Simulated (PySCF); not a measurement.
# C₄H₉B: electronic excitations at several levels of theory

Aim: compute the electronic excitations of C₄H₉B (`BC(=C)CC`) at several levels, and see how far they spread and what each costs.

Computed with PySCF 2.14.0, with density-fitted response routines of our own, on a single molecule in the gas phase. Atoms count from 0, in the outputs and in this text.

## 1. The molecule as given

14 atoms, charge 0, multiplicity 1; geometry from: GFN2-xTB. The atoms were then displaced at random by about 0.01 Å, so the start is not that level's minimum.

Bonds of the start (Å): B0–C1 1.53, C1–C2 1.32, C1–C3 1.49, C3–C4 1.56, B0–H5 1.20, B0–H6 1.18, C2–H7 1.08, C2–H8 1.11, C3–H9 1.07, C3–H10 1.09, C4–H11 1.10, C4–H12 1.09, C4–H13 1.10.

## 2. Optimising the geometry at PBE0-D3(BJ)/def2-SVP

What the job is given:

```
{"job": {"xc": "PBE0", "basis": "def2-SVP", "d3": "d3bj", "grid": 1, "shake": 0.01, "kind": "geom"}, "charge": 0, "multiplicity": 1}
B      0.622070     1.698180    -0.315820
C      0.674490     0.242790     0.139160
C      1.420530    -0.114830     1.173570
C     -0.088730    -0.806410    -0.584890
C     -1.611010    -0.681600    -0.260340
H     -0.040190     2.032670    -1.254660
H      1.209060     2.541150     0.261720
H      1.538170    -1.132630     1.510190
H      2.013920     0.614790     1.757860
H      0.010660    -0.691570    -1.648520
H      0.212880    -1.811180    -0.294160
H     -1.767510    -0.829300     0.821200
H     -2.219590    -1.398980    -0.811130
H     -1.981900     0.321830    -0.501940
```

Started as:

```console
$ OMP_NUM_THREADS=1 python probes_run.py task.json out
```

One launch serves the whole session: the jobs run in the order shown.

What it wrote:

```text
step   0  E = -182.28419451  max force = 0.038722
step   1  E = -182.28909974  max force = 0.003400
step   2  E = -182.28917132  max force = 0.000896
step   3  E = -182.28918797  max force = 0.000821
step   4  E = -182.28919625  max force = 0.000360
optimisation converged
```

Run time: 17 s. Hardware: 1 thread of Arm Neoverse V2, shared host; peak memory 0.48 GiB.

Relaxation path:

```
step  energy from step 0 (eV)  largest force component (eV/Å)
   0                   0.0000                          1.9912
   1                  -0.1335                          0.1748
   2                  -0.1354                          0.0461
   3                  -0.1359                          0.0422
   4                  -0.1361                          0.0185
```

Close pairs (by a distance rule), those that changed most:

```
 bond  before (Å)  after (Å)  change (Å)
C3–C4       1.561      1.525      -0.036
B0–H6       1.178      1.210      +0.032
C3–H9       1.074      1.103      +0.029
C1–C2       1.325      1.350      +0.025
C1–C3       1.486      1.509      +0.023
B0–C1       1.526      1.547      +0.021
C2–H7       1.078      1.098      +0.019
B0–H5       1.197      1.212      +0.015
```

The end geometry stands in the next job.

```
                         at the end point                value
  point group (found at 0.08 Å tolerance)                   C1
rotational constants (GHz, main isotopes)  7.607, 3.755, 2.896
                        dipole moment (D)                 1.20
```

## 3. Excited states and response: HF/def2-SVPD

What the job is given:

```
{"job": {"kind": "uv", "xc": "HF", "basis": "def2-SVPD", "ip": true}, "charge": 0, "multiplicity": 1}
B      0.575320     1.660828    -0.262488
C      0.624832     0.176015     0.169693
C      1.429721    -0.147261     1.204186
C     -0.195617    -0.872686    -0.540446
C     -1.687749    -0.731838    -0.256433
H     -0.078743     2.015762    -1.218937
H      1.213398     2.485488     0.352248
H      1.543749    -1.180207     1.558343
H      2.009638     0.617746     1.729611
H     -0.028482    -0.782552    -1.626990
H      0.145070    -1.882471    -0.254755
H     -1.900725    -0.871410     0.814885
H     -2.274440    -1.473071    -0.819894
H     -2.052644     0.268475    -0.539599
```

Level: TDDFT HF/def2-SVPD, vertical, gas phase, core orbitals frozen in the response.

What it wrote:

```text
final grid: 104392 points
cycle   1  E = -181.1720152510  dE =  6.073e-01  |g| = 3.831e-01  |ddm| = 4.282e+00
cycle   2  E = -181.2296667949  dE = -5.765e-02  |g| = 1.107e-01  |ddm| = 9.114e-01
cycle   3  E = -181.2343242662  dE = -4.657e-03  |g| = 3.896e-02  |ddm| = 3.958e-01
cycle   4  E = -181.2348158732  dE = -4.916e-04  |g| = 6.191e-03  |ddm| = 8.508e-02
cycle   5  E = -181.2348323964  dE = -1.652e-05  |g| = 1.946e-03  |ddm| = 2.380e-02
cycle   6  E = -181.2348349243  dE = -2.528e-06  |g| = 9.739e-04  |ddm| = 7.066e-03
cycle   7  E = -181.2348354012  dE = -4.769e-07  |g| = 3.397e-04  |ddm| = 3.123e-03
cycle   8  E = -181.2348355128  dE = -1.116e-07  |g| = 1.123e-04  |ddm| = 1.850e-03
cycle   9  E = -181.2348355244  dE = -1.160e-08  |g| = 2.699e-05  |ddm| = 6.728e-04
cycle  10  E = -181.2348355251  dE = -6.539e-10  |g| = 6.260e-06  |ddm| = 1.815e-04
converged SCF energy = -181.2348355251

Static polarisability (au): isotropic 63.272, principal 49.847 63.858 76.110

Singlet excitations
state   eV       nm        f      main configurations
  1   6.0593    204.6   0.30550   H->L 0.92
  2   6.3565    195.1   0.00426   H-1->L 0.51, H-2->L 0.31
  3   6.5981    187.9   0.00163   H-2->L 0.52, H-1->L 0.29
  4   8.0255    154.5   0.07886   H->L+1 0.62, H->L+2 0.23
  5   8.4341    147.0   0.00178   H-3->L 0.37, H-5->L 0.18, H-6->L 0.10
  6   8.6502    143.3   0.21476   H->L+5 0.39, H->L+4 0.33
  7   9.0199    137.5   0.00871   H->L+2 0.51, H->L+1 0.21, H->L+6 0.10
  8   9.2664    133.8   0.00923   H-1->L+5 0.25, H-1->L+4 0.10
  9   9.3858    132.1   0.00118   H->L+3 0.44, H->L+5 0.29, H->L+4 0.09
 10   9.7449    127.2   0.04622   H->L+4 0.31, H->L+3 0.26, H->L+5 0.16

Triplet excitations (Tamm-Dancoff, eV): 3.0189 5.5653 5.7711 7.1892
Vertical ionisation energy (delta-SCF) = 8.6350 eV
```

Run time: 6.2 s. Hardware: 1 thread of Arm Neoverse V2, shared host; peak memory 0.7 GiB.

Frontier orbitals and where they lie:

```
orbital      eV                      atoms
 HOMO−3  -13.13  C3 23 %, C4 19 %, H9 11 %
 HOMO−2  -12.72  B0 36 %, H5 23 %, H6 14 %
 HOMO−1  -12.29  C1 25 %, B0 21 %, C3 17 %
   HOMO  -10.12   C1 36 %, C2 35 %, C3 7 %
   LUMO    1.69  B0 37 %, C2 19 %, C1 17 %
 LUMO+1    2.24    B0 65 %, C2 6 %, H6 5 %
 LUMO+2    3.09  C2 21 %, B0 16 %, H7 15 %
```

With each of the 10 states as a Gaussian band of 0.4 eV half-width at 1/e, the curve within the window shown has maxima at 204 nm (ε 12,000), 143 nm (ε 9,200), 127 nm (ε 2,000) L/(mol cm). Beyond the last state computed it falls off for lack of states. The curve at chosen wavelengths:

nm, ε (L/mol/cm) and a bar:
```
      123       1078 ##
      127       2010 #####
      131       1691 ####
      135       2681 ######
      139       6583 ################
      144       9109 ######################
      148       6734 ################
      152       4654 ###########
      156       3343 ########
      160       1884 ####
      164        738 ##
      168        205 
      172         55 
      177        100 
      181        380 #
      185       1210 ###
      189       3033 #######
      193       5963 ##############
      197       9327 ######################
      201      11832 #############################
      205      12425 ##############################
      210      10431 #########################
      214       7674 ##################
      218       4952 ############
      222       2844 #######
      226       1472 ###
```

Further results of this job:

```
           property  computed
  dipole moment (D)      1.05
polarisability (Å³)      9.38
 HOMO–LUMO gap (eV)     11.81
      −ε(HOMO) (eV)     10.12
```

## 4. TDDFT and polarisability: LDA/def2-SVPD

Settings changed since step 3:

```diff
@@ -1,2 +1,2 @@
-{"job": {"kind": "uv", "xc": "HF", "basis": "def2-SVPD", "ip": true}, "charge": 0, "multiplicity": 1}
+{"job": {"kind": "uv", "xc": "LDA", "basis": "def2-SVPD", "ip": true}, "charge": 0, "multiplicity": 1}
 B      0.575320     1.660828    -0.262488
```

Level: TDDFT LDA/def2-SVPD, vertical, gas phase, core orbitals frozen in the response.

What it wrote:

```text
coarse grid: 11016 points
cycle   1  E = -180.5930283724  dE =  4.491e-02  |g| = 5.215e-01  |ddm| = 6.232e+00
cycle   2  E = -180.4493848039  dE =  1.436e-01  |g| = 8.777e-01  |ddm| = 2.277e+00
cycle   3  E = -180.6660933336  dE = -2.167e-01  |g| = 1.911e-01  |ddm| = 1.489e+00
cycle   4  E = -180.6750537803  dE = -8.960e-03  |g| = 7.099e-02  |ddm| = 3.539e-01
cycle   5  E = -180.6764542270  dE = -1.400e-03  |g| = 2.089e-02  |ddm| = 1.353e-01
cycle   6  E = -180.6766043618  dE = -1.501e-04  |g| = 4.520e-03  |ddm| = 5.020e-02
cycle   7  E = -180.6766098425  dE = -5.481e-06  |g| = 1.346e-03  |ddm| = 1.088e-02
final grid: 104392 points
cycle   8  E = -180.7316021092  dE = -4.586e-05  |g| = 3.955e-03  |ddm| = 1.656e-01
cycle   9  E = -180.7315955268  dE =  6.582e-06  |g| = 6.306e-03  |ddm| = 1.214e-02
cycle  10  E = -180.7316061552  dE = -1.063e-05  |g| = 6.894e-04  |ddm| = 7.322e-03
cycle  11  E = -180.7316062114  dE = -5.618e-08  |g| = 5.652e-04  |ddm| = 1.843e-03
cycle  12  E = -180.7316063065  dE = -9.513e-08  |g| = 8.457e-05  |ddm| = 8.220e-04
cycle  13  E = -180.7316063083  dE = -1.766e-09  |g| = 2.573e-05  |ddm| = 2.052e-04
cycle  14  E = -180.7316063085  dE = -1.706e-10  |g| = 6.859e-06  |ddm| = 4.635e-05
converged SCF energy = -180.7316063085

Static polarisability (au): isotropic 69.555, principal 53.937 73.759 80.968

Singlet excitations
state   eV       nm        f      main configurations
  1   4.4210    280.4   0.00292   H-1->L 0.95
  2   4.5718    271.2   0.00095   H-2->L 0.95
  3   4.8470    255.8   0.04798   H-3->L 0.52, H->L 0.43
  4   5.0827    243.9   0.08277   H-3->L 0.47, H->L 0.45
  5   5.8036    213.6   0.00413   H-4->L 0.99
  6   6.3104    196.5   0.03610   H-5->L 0.94
  7   7.1217    174.1   0.06731   H->L+2 0.38, H->L+1 0.29, H-6->L 0.21
  8   7.1749    172.8   0.00959   H-1->L+1 0.46, H->L+2 0.28, H-6->L 0.21
  9   7.2670    170.6   0.02963   H-6->L 0.41, H-1->L+1 0.40, H-7->L 0.10
 10   7.3516    168.6   0.00383   H-2->L+1 0.97

Triplet excitations (Tamm-Dancoff, eV): 3.4062 4.1059 4.1927 4.8568
Vertical ionisation energy (delta-SCF) = 10.1895 eV
Vertical electron affinity (delta-SCF) = 0.4169 eV
```

Wall time 97 s (1 thread of Arm Neoverse V2, shared host); peak memory 0.55 GiB.

In short: HOMO -7.12 eV, LUMO -3.25 eV; lowest singlet 4.42 eV.

## 5. Excited states and response: PBE/def2-SVPD

Settings changed since step 4:

```diff
@@ -1,2 +1,2 @@
-{"job": {"kind": "uv", "xc": "LDA", "basis": "def2-SVPD", "ip": true}, "charge": 0, "multiplicity": 1}
+{"job": {"kind": "uv", "xc": "PBE", "basis": "def2-SVPD", "ip": true}, "charge": 0, "multiplicity": 1}
 B      0.575320     1.660828    -0.262488
```

Level: TDDFT PBE/def2-SVPD, vertical, gas phase, core orbitals frozen in the response.

What it wrote:

```text
coarse grid: 11016 points
cycle   1  E = -182.1366089016  dE =  4.567e-02  |g| = 4.850e-01  |ddm| = 5.999e+00
cycle   2  E = -182.0203788813  dE =  1.162e-01  |g| = 7.980e-01  |ddm| = 2.147e+00
cycle   3  E = -182.2010445688  dE = -1.807e-01  |g| = 1.816e-01  |ddm| = 1.308e+00
cycle   4  E = -182.2091884771  dE = -8.144e-03  |g| = 6.524e-02  |ddm| = 3.294e-01
cycle   5  E = -182.2103873546  dE = -1.199e-03  |g| = 1.786e-02  |ddm| = 1.158e-01
cycle   6  E = -182.2104961595  dE = -1.088e-04  |g| = 4.107e-03  |ddm| = 4.500e-02
cycle   7  E = -182.2105006482  dE = -4.489e-06  |g| = 1.204e-03  |ddm| = 9.608e-03
final grid: 104392 points
cycle   8  E = -182.2508026442  dE = -3.273e-05  |g| = 1.160e-02  |ddm| = 1.604e-01
cycle   9  E = -182.2507467217  dE =  5.592e-05  |g| = 1.818e-02  |ddm| = 4.029e-02
cycle  10  E = -182.2508399906  dE = -9.327e-05  |g| = 1.361e-03  |ddm| = 2.346e-02
cycle  11  E = -182.2508405117  dE = -5.211e-07  |g| = 5.933e-04  |ddm| = 3.906e-03
cycle  12  E = -182.2508406137  dE = -1.019e-07  |g| = 1.959e-04  |ddm| = 1.056e-03
cycle  13  E = -182.2508406237  dE = -1.005e-08  |g| = 3.384e-05  |ddm| = 3.099e-04
cycle  14  E = -182.2508406240  dE = -2.566e-10  |g| = 1.391e-05  |ddm| = 8.251e-05
converged SCF energy = -182.2508406240

Static polarisability (au): isotropic 68.403, principal 52.888 72.463 79.859

Singlet excitations
state   eV       nm        f      main configurations
  1   4.6016    269.4   0.00258   H-1->L 0.97
  2   4.7838    259.2   0.00103   H-2->L 0.97
  3   5.0005    247.9   0.10411   H->L 0.75, H-3->L 0.17
  4   5.2437    236.4   0.03400   H-3->L 0.83, H->L 0.14
  5   6.0192    206.0   0.00346   H-4->L 0.99
  6   6.4507    192.2   0.03540   H-5->L 0.94
  7   7.0348    176.2   0.06245   H->L+2 0.58, H->L+1 0.40
  8   7.3028    169.8   0.00362   H-1->L+1 0.72, H-6->L 0.25
  9   7.3978    167.6   0.03946   H-6->L 0.59, H-1->L+1 0.26
 10   7.5226    164.8   0.00297   H-2->L+1 0.98

Triplet excitations (Tamm-Dancoff, eV): 3.2778 4.1955 4.3104 5.0893
Vertical ionisation energy (delta-SCF) = 9.9722 eV
Vertical electron affinity (delta-SCF) = 0.2609 eV
```

Wall time 1.9 min (1 thread of Arm Neoverse V2, shared host); peak memory 0.66 GiB.

This run: HOMO -6.93 eV, LUMO -2.98 eV; lowest singlet 4.60 eV.

## 6. TDDFT and polarisability: B3LYP/def2-SVPD

Settings changed since step 5:

```diff
@@ -1,2 +1,2 @@
-{"job": {"kind": "uv", "xc": "PBE", "basis": "def2-SVPD", "ip": true}, "charge": 0, "multiplicity": 1}
+{"job": {"kind": "uv", "xc": "B3LYP", "basis": "def2-SVPD", "ip": true}, "charge": 0, "multiplicity": 1}
 B      0.575320     1.660828    -0.262488
```

With the program's defaults for keys left out, this is: TDDFT B3LYP/def2-SVPD, vertical, gas phase, core orbitals frozen in the response.

What it wrote:

```text
coarse grid: 11016 points
cycle   1  E = -182.4570687992  dE =  1.244e-01  |g| = 3.674e-01  |ddm| = 6.070e+00
cycle   2  E = -182.4364106546  dE =  2.066e-02  |g| = 4.630e-01  |ddm| = 1.469e+00
cycle   3  E = -182.4960694963  dE = -5.966e-02  |g| = 8.541e-02  |ddm| = 7.348e-01
cycle   4  E = -182.4975848588  dE = -1.515e-03  |g| = 3.931e-02  |ddm| = 1.749e-01
cycle   5  E = -182.4979945219  dE = -4.097e-04  |g| = 8.132e-03  |ddm| = 6.148e-02
cycle   6  E = -182.4980159340  dE = -2.141e-05  |g| = 1.665e-03  |ddm| = 2.176e-02
cycle   7  E = -182.4980166988  dE = -7.648e-07  |g| = 3.889e-04  |ddm| = 4.386e-03
final grid: 104392 points
cycle   8  E = -182.5368320077  dE = -3.446e-05  |g| = 4.697e-03  |ddm| = 1.223e-01
cycle   9  E = -182.5368286273  dE =  3.380e-06  |g| = 5.872e-03  |ddm| = 1.679e-02
cycle  10  E = -182.5368382562  dE = -9.629e-06  |g| = 3.312e-04  |ddm| = 8.023e-03
cycle  11  E = -182.5368382767  dE = -2.059e-08  |g| = 1.842e-04  |ddm| = 9.067e-04
cycle  12  E = -182.5368382839  dE = -7.159e-09  |g| = 7.701e-05  |ddm| = 3.365e-04
cycle  13  E = -182.5368382856  dE = -1.703e-09  |g| = 1.412e-05  |ddm| = 1.614e-04
cycle  14  E = -182.5368382857  dE = -5.525e-11  |g| = 4.031e-06  |ddm| = 3.265e-05
converged SCF energy = -182.5368382857

Static polarisability (au): isotropic 66.768, principal 51.961 69.870 78.471

Singlet excitations
state   eV       nm        f      main configurations
  1   5.1112    242.6   0.00232   H-1->L 0.97
  2   5.2890    234.4   0.00340   H-2->L 0.96
  3   5.3484    231.8   0.17453   H->L 0.93
  4   6.1380    202.0   0.00391   H-3->L 0.96
  5   6.9894    177.4   0.00333   H-4->L 0.93
  6   7.2664    170.6   0.06411   H->L+1 0.64, H-5->L 0.32
  7   7.3161    169.5   0.02594   H-5->L 0.58, H->L+1 0.28
  8   7.8898    157.1   0.07653   H->L+2 0.31, H-1->L+1 0.30, H-1->L+2 0.24
  9   7.9066    156.8   0.11404   H->L+2 0.43, H-1->L+1 0.20, H-1->L+2 0.19
 10   8.0795    153.5   0.00165   H->L+4 0.80, H->L+3 0.13

Triplet excitations (Tamm-Dancoff, eV): 3.3825 4.6630 4.8170 5.9873
Vertical ionisation energy (delta-SCF) = 10.0050 eV
Vertical electron affinity (delta-SCF) = 0.1545 eV
```

Wall time 1.7 min (1 thread of Arm Neoverse V2, shared host); peak memory 0.76 GiB.

This run: HOMO -7.73 eV, LUMO -2.19 eV; lowest singlet 5.11 eV.

## 7. Ultraviolet spectrum: PBE0/def2-SVPD

Settings changed since step 6:

```diff
@@ -1,2 +1,2 @@
-{"job": {"kind": "uv", "xc": "B3LYP", "basis": "def2-SVPD", "ip": true}, "charge": 0, "multiplicity": 1}
+{"job": {"kind": "uv", "xc": "PBE0", "basis": "def2-SVPD", "ip": true}, "charge": 0, "multiplicity": 1}
 B      0.575320     1.660828    -0.262488
```

Method: TDDFT PBE0/def2-SVPD, vertical, gas phase, core orbitals frozen in the response.

What it wrote:

```text
coarse grid: 11016 points
cycle   1  E = -182.2280213899  dE =  1.523e-01  |g| = 3.193e-01  |ddm| = 5.119e+00
cycle   2  E = -182.2189327639  dE =  9.089e-03  |g| = 3.774e-01  |ddm| = 1.199e+00
cycle   3  E = -182.2579397100  dE = -3.901e-02  |g| = 7.511e-02  |ddm| = 5.907e-01
cycle   4  E = -182.2591459502  dE = -1.206e-03  |g| = 3.189e-02  |ddm| = 1.447e-01
cycle   5  E = -182.2594135204  dE = -2.676e-04  |g| = 6.197e-03  |ddm| = 5.061e-02
cycle   6  E = -182.2594259828  dE = -1.246e-05  |g| = 1.161e-03  |ddm| = 1.612e-02
cycle   7  E = -182.2594263447  dE = -3.619e-07  |g| = 2.871e-04  |ddm| = 3.051e-03
final grid: 104392 points
cycle   8  E = -182.2888373365  dE = -2.875e-05  |g| = 6.485e-03  |ddm| = 1.127e-01
cycle   9  E = -182.2888342575  dE =  3.079e-06  |g| = 7.348e-03  |ddm| = 2.178e-02
cycle  10  E = -182.2888492709  dE = -1.501e-05  |g| = 6.203e-04  |ddm| = 9.981e-03
cycle  11  E = -182.2888493584  dE = -8.750e-08  |g| = 2.342e-04  |ddm| = 1.340e-03
cycle  12  E = -182.2888493712  dE = -1.284e-08  |g| = 7.863e-05  |ddm| = 4.480e-04
cycle  13  E = -182.2888493731  dE = -1.897e-09  |g| = 1.299e-05  |ddm| = 1.958e-04
cycle  14  E = -182.2888493732  dE = -4.553e-11  |g| = 3.880e-06  |ddm| = 3.517e-05
converged SCF energy = -182.2888493732

Static polarisability (au): isotropic 66.157, principal 51.522 69.189 77.761

Singlet excitations
state   eV       nm        f      main configurations
  1   5.1439    241.0   0.00230   H-1->L 0.96
  2   5.3027    233.8   0.00117   H-2->L 0.96
  3   5.4314    228.3   0.18268   H->L 0.95
  4   6.2580    198.1   0.00390   H-3->L 0.94
  5   7.1439    173.6   0.00448   H-4->L 0.89
  6   7.4733    165.9   0.03957   H-5->L 0.75, H->L+1 0.16
  7   7.5488    164.2   0.05478   H->L+1 0.77, H-5->L 0.12
  8   8.0137    154.7   0.01409   H-1->L+2 0.48, H-1->L+1 0.38
  9   8.0877    153.3   0.19173   H->L+2 0.80
 10   8.3625    148.3   0.00404   H->L+4 0.53, H->L+3 0.20, H-6->L 0.10

Triplet excitations (Tamm-Dancoff, eV): 3.3145 4.6036 4.7432 6.0703
Vertical ionisation energy (delta-SCF) = 9.9730 eV
Vertical electron affinity (delta-SCF) = 0.1914 eV
```

It took 88 s on 1 thread of Arm Neoverse V2, shared host; peak memory 0.77 GiB.

Key values: HOMO -7.95 eV, LUMO -1.99 eV; lowest singlet 5.14 eV.

## 8. Excited states and response: BHandHLYP/def2-SVPD

Settings changed since step 7:

```diff
@@ -1,2 +1,2 @@
-{"job": {"kind": "uv", "xc": "PBE0", "basis": "def2-SVPD", "ip": true}, "charge": 0, "multiplicity": 1}
+{"job": {"kind": "uv", "xc": "BHandHLYP", "basis": "def2-SVPD", "ip": true}, "charge": 0, "multiplicity": 1}
 B      0.575320     1.660828    -0.262488
```

Level: TDDFT BHandHLYP/def2-SVPD, vertical, gas phase, core orbitals frozen in the response.

What it wrote:

```text
coarse grid: 11016 points
cycle   1  E = -182.3575318752  dE =  2.846e-01  |g| = 2.658e-01  |ddm| = 5.124e+00
cycle   2  E = -182.3734279919  dE = -1.590e-02  |g| = 1.764e-01  |ddm| = 9.146e-01
cycle   3  E = -182.3810248999  dE = -7.597e-03  |g| = 6.437e-02  |ddm| = 3.482e-01
cycle   4  E = -182.3820290456  dE = -1.004e-03  |g| = 2.255e-02  |ddm| = 1.183e-01
cycle   5  E = -182.3821589410  dE = -1.299e-04  |g| = 2.242e-03  |ddm| = 3.883e-02
cycle   6  E = -182.3821606737  dE = -1.733e-06  |g| = 6.610e-04  |ddm| = 6.354e-03
final grid: 104392 points
cycle   7  E = -182.4082197190  dE = -1.664e-05  |g| = 2.470e-03  |ddm| = 7.494e-02
cycle   8  E = -182.4082202621  dE = -5.431e-07  |g| = 2.145e-03  |ddm| = 1.024e-02
cycle   9  E = -182.4082215252  dE = -1.263e-06  |g| = 8.704e-05  |ddm| = 3.091e-03
cycle  10  E = -182.4082215291  dE = -3.830e-09  |g| = 5.914e-05  |ddm| = 5.456e-04
cycle  11  E = -182.4082215300  dE = -9.080e-10  |g| = 1.708e-05  |ddm| = 1.457e-04
converged SCF energy = -182.4082215300

Static polarisability (au): isotropic 64.788, principal 50.690 66.858 76.817

Singlet excitations
state   eV       nm        f      main configurations
  1   5.6423    219.7   0.00453   H-1->L 0.80, H-2->L 0.12
  2   5.6951    217.7   0.22337   H->L 0.96
  3   5.8323    212.6   0.00332   H-2->L 0.80, H-1->L 0.12
  4   7.2196    171.7   0.00127   H-3->L 0.76, H-5->L 0.10
  5   7.6788    161.5   0.06883   H->L+1 0.87
  6   8.2237    150.8   0.16893   H->L+4 0.30, H->L+2 0.28, H->L+3 0.23
  7   8.2633    150.0   0.05230   H-4->L 0.39, H-5->L 0.22, H-3->L 0.12
  8   8.4823    146.2   0.00363   H-1->L+4 0.23, H-1->L+2 0.14, H-4->L 0.13
  9   8.5511    145.0   0.00498   H->L+3 0.46, H->L+2 0.36, H->L+1 0.08
 10   8.6734    142.9   0.02603   H-5->L 0.51, H-4->L 0.23

Triplet excitations (Tamm-Dancoff, eV): 3.3670 5.0877 5.2642 6.7460
Vertical ionisation energy (delta-SCF) = 9.7865 eV
```

It took 24 s on 1 thread of Arm Neoverse V2, shared host; peak memory 0.76 GiB.

In short: HOMO -8.81 eV, LUMO -0.89 eV; lowest singlet 5.64 eV.

(Part 1 of 2 ends here.)
